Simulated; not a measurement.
Consider vertical energies of changing the electron count of C₂H₆ClSi, SMILES C[Si](C)Cl (the Python package of the program (0.2.0)).

`ip.py`:
```python
# -*- coding: utf-8 -*-
"""Vertical ionisation energy and electron affinity of C2H6ClSi."""

import dft as az


def single_point(molecule, charge=0, unpaired=0):
    calc = (
        molecule.calculation()
        .basis(gaussian="def2-SVPD")
        .functional("CAM-B3LYP")
        .accuracy("high")
    )
    if charge:
        calc = calc.charge(charge)
    if unpaired:
        calc = calc.spin("collinear", total=unpaired)
    return calc.run(threads=1).report["free_energy_ev"]

GEOMETRY = """
C    -0.20520    1.31730   -0.69310
Si   -0.71080   -0.38340   -0.30010
C     0.25070   -1.06510    1.08550
Cl   -0.34060   -1.53870   -1.96330
H    -0.86000    1.74280   -1.54560
H    -0.40580    2.03530    0.15550
H     0.82380    1.44440   -0.99720
H     0.18400   -0.45560    2.00150
H     1.35670   -1.05420    0.90800
H    -0.00950   -2.09400    1.35190
"""


def main():
    system = az.Crystal.molecule()
    for line in GEOMETRY.strip().splitlines():
        symbol, *xyz = line.split()
        system = system.atom(symbol, [float(v) for v in xyz])

    # total-energy differences at one geometry
    parent = single_point(system, 0, 1)
    cation = single_point(system, 1, 0)
    print(f"E(N)   = {parent:.5f} eV")
    print(f"E(N-1) = {cation:.5f} eV  (0 unpaired)")
    print(f"vertical ionisation energy {cation - parent:.3f} eV")
    anion = single_point(system, -1, 0)
    print(f"E(N+1) = {anion:.5f} eV  (0 unpaired)")
    print(f"vertical electron affinity {parent - anion:.3f} eV" + ("" if anion < parent else " (unbound in this basis)"))
    print(f"fundamental gap IP - EA = {cation + anion - 2 * parent:.3f} eV")


if __name__ == "__main__":
    main()
```

What does it cost to change the electron count at this fixed geometry?

At this unrelaxed geometry removing an electron costs 8.01 eV and adding one releases 0.60 eV.

The run itself:

```console
$ python ip.py
E(N)   = -22564.11157 eV
E(N-1) = -22556.09993 eV  (0 unpaired)
vertical ionisation energy 8.012 eV
E(N+1) = -22564.70737 eV  (0 unpaired)
vertical electron affinity 0.596 eV
fundamental gap IP - EA = 7.416 eV
```

Reading the output:
- These settings explore the input space; basis and method may be short of convergence.
- The geometry is a force-field or estimated start, not a minimum of this method, and the basis set is short of its limit. All parts are taken at fixed geometry, without zero-point energy. At an unrelaxed start these energies can be a whole eV from those at the minimum, and a small affinity can change sign.
- The species is open-shell (spin multiplicity 2).
- Only the spin states typed were run; another state of an ion can lie lower, by up to an eV or two.
- Hardware and time: 64 s on 1 thread of Arm Neoverse V2 (shared host), peak memory 0.97 GiB.
